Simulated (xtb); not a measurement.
# Li2I2 ((LiI)2 ring) at GFN1-xTB

Aim: the electronic atomisation energy of Li2I2 ((LiI)2 ring) at GFN1-xTB, from 3 runs. 

The calculation is run with xtb 6.7.1.

9 further runs of the same task are left out: 9 set aside as unsound or not needed.

## (1) The molecule

Li2I2 has 4 atoms, charge 0, and is taken as a singlet. The shape comes from GFN2-xTB, which is rough for such elements, and wasn't checked as a minimum.

Bond lengths: Li1–I2 2.710 Å, I2–Li3 2.712 Å, Li1–I4 2.711 Å, Li3–I4 2.710 Å. Angles: Li1–I2–Li3 69.9°, I2–Li1–I4 110.1°, I2–Li3–I4 110.0°, Li1–I4–Li3 70.0°.

## (2) Energy and gradient at GFN1-xTB

geom.xyz

```xyz
4
(LiI)2 ring
Li    -0.92194000    -1.15349000     0.48230000
I     -1.78819000     1.22726000    -0.48024000
Li     0.92248000     1.15379000    -0.48237000
I      1.78765000    -1.22757000     0.48031000
```

Started as:

```
$ xtb geom.xyz --gfn 1 --grad -P 1 | tee run.log
```

The log of the run:

```text
* xtb version 6.7.1
[...]
          :  # basis functions                  28          :
[...]
          :  # electrons                        16          :
[...]
          :  Hamiltonian                  GFN1-xTB          :
[...]
          :  net charge                          0          :
          :  unpaired electrons                  0          :
[...]
   *** convergence criteria satisfied after 13 iterations ***
[...]
         ::                     SUMMARY                     ::
         :::::::::::::::::::::::::::::::::::::::::::::::::::::
         :: total energy              -8.782961934667 Eh    ::
         :: gradient norm              0.031022067212 Eh/a0 ::
         :: HOMO-LUMO gap              4.243442374513 eV    ::
         ::.................................................::
         :: SCC energy                -8.792103861126 Eh    ::
         :: -> electrostatic           0.005964318486 Eh    ::
         :: repulsion energy           0.010933699353 Eh    ::
         :: dispersion energy         -0.001791772894 Eh    ::
         :: halogen bond corr.         0.000000000000 Eh    ::
         :: add. restraining           0.000000000000 Eh    ::
         :: total charge               0.000000000000 e     ::
         :::::::::::::::::::::::::::::::::::::::::::::::::::::
[...]
         8        2.0000           -0.3889057             -10.5827 (HOMO)
         9                         -0.2329621              -6.3392 (LUMO)
[...]
     #   Z sym  total        # sym  WBO       # sym  WBO       # sym  WBO
 ---------------------------------------------------------------------------
     1   3 Li   1.546 --     2 I    0.700     4 I    0.700     3 Li   0.145
     2  53 I    1.489 --     1 Li   0.700     3 Li   0.700
     3   3 Li   1.545 --     4 I    0.700     2 I    0.700     1 Li   0.145
     4  53 I    1.489 --     3 Li   0.700     1 Li   0.700
 ---------------------------------------------------------------------------
[...]
          | TOTAL ENERGY               -8.782961934667 Eh   |
          | GRADIENT NORM               0.031022067212 Eh/α |
          | HOMO-LUMO GAP               4.243442374513 eV   |
           -------------------------------------------------
[...]
```

Standard error:

```text
normal termination of xtb
```

Run time: 0.06 s. Hardware: 1 thread of AMD EPYC 7R13 (Zen 3), shared host.

## (3) The I atom: a single-point energy at GFN1-xTB

coord

```
$coord angs
     0.0000000     0.0000000     0.0000000  I
$end
```

Run the same way, it converges to -3.88576 Eh (log not shown).

## (4) The Li atom: a single-point energy at GFN1-xTB

coord

```
$coord angs
     0.0000000     0.0000000     0.0000000  Li
$end
```

Run the same way, it converges to -0.26717 Eh (log not shown).

## (5) Outcome

At GFN1-xTB:

| quantity | value |
| --- | --- |
| molecule: total energy | -8.78296 Eh |
| molecule: dipole moment | 0.00 D |
| molecule: HOMO energy | -10.58 eV |
| molecule: LUMO energy | -6.34 eV |
| molecule: HOMO–LUMO gap | 4.24 eV |
| molecule: dispersion energy | -4.70 kJ/mol |
| molecule: largest force on an atom | 0.956 eV/Å |
| I atom: total energy | -3.88576 Eh |
| I atom: dipole moment | 0.00 D |
| I atom: HOMO energy (partly filled) | -11.60 eV |
| I atom: LUMO energy | -2.03 eV |
| Li atom: total energy | -0.26717 Eh |
| Li atom: dipole moment | 0.00 D |
| Li atom: HOMO energy (partly filled) | -7.27 eV |
| Li atom: LUMO energy | -4.61 eV |
| electronic atomisation energy | 12.983 eV |

**Reading.** The method runs without spin polarisation, so open shells lack the exchange term that lowers high spin: such energies come out too high. The largest force (molecule) is 0.96 eV/Å: the shape isn't a stationary point for this species at this level. Taking the molecule apart into free atoms costs 12.98 eV (1253 kJ/mol), before zero-point energy and without spin-orbit coupling. Tight-binding and semi-empirical models aren't fitted to free atoms, so this value can be far from the true one.
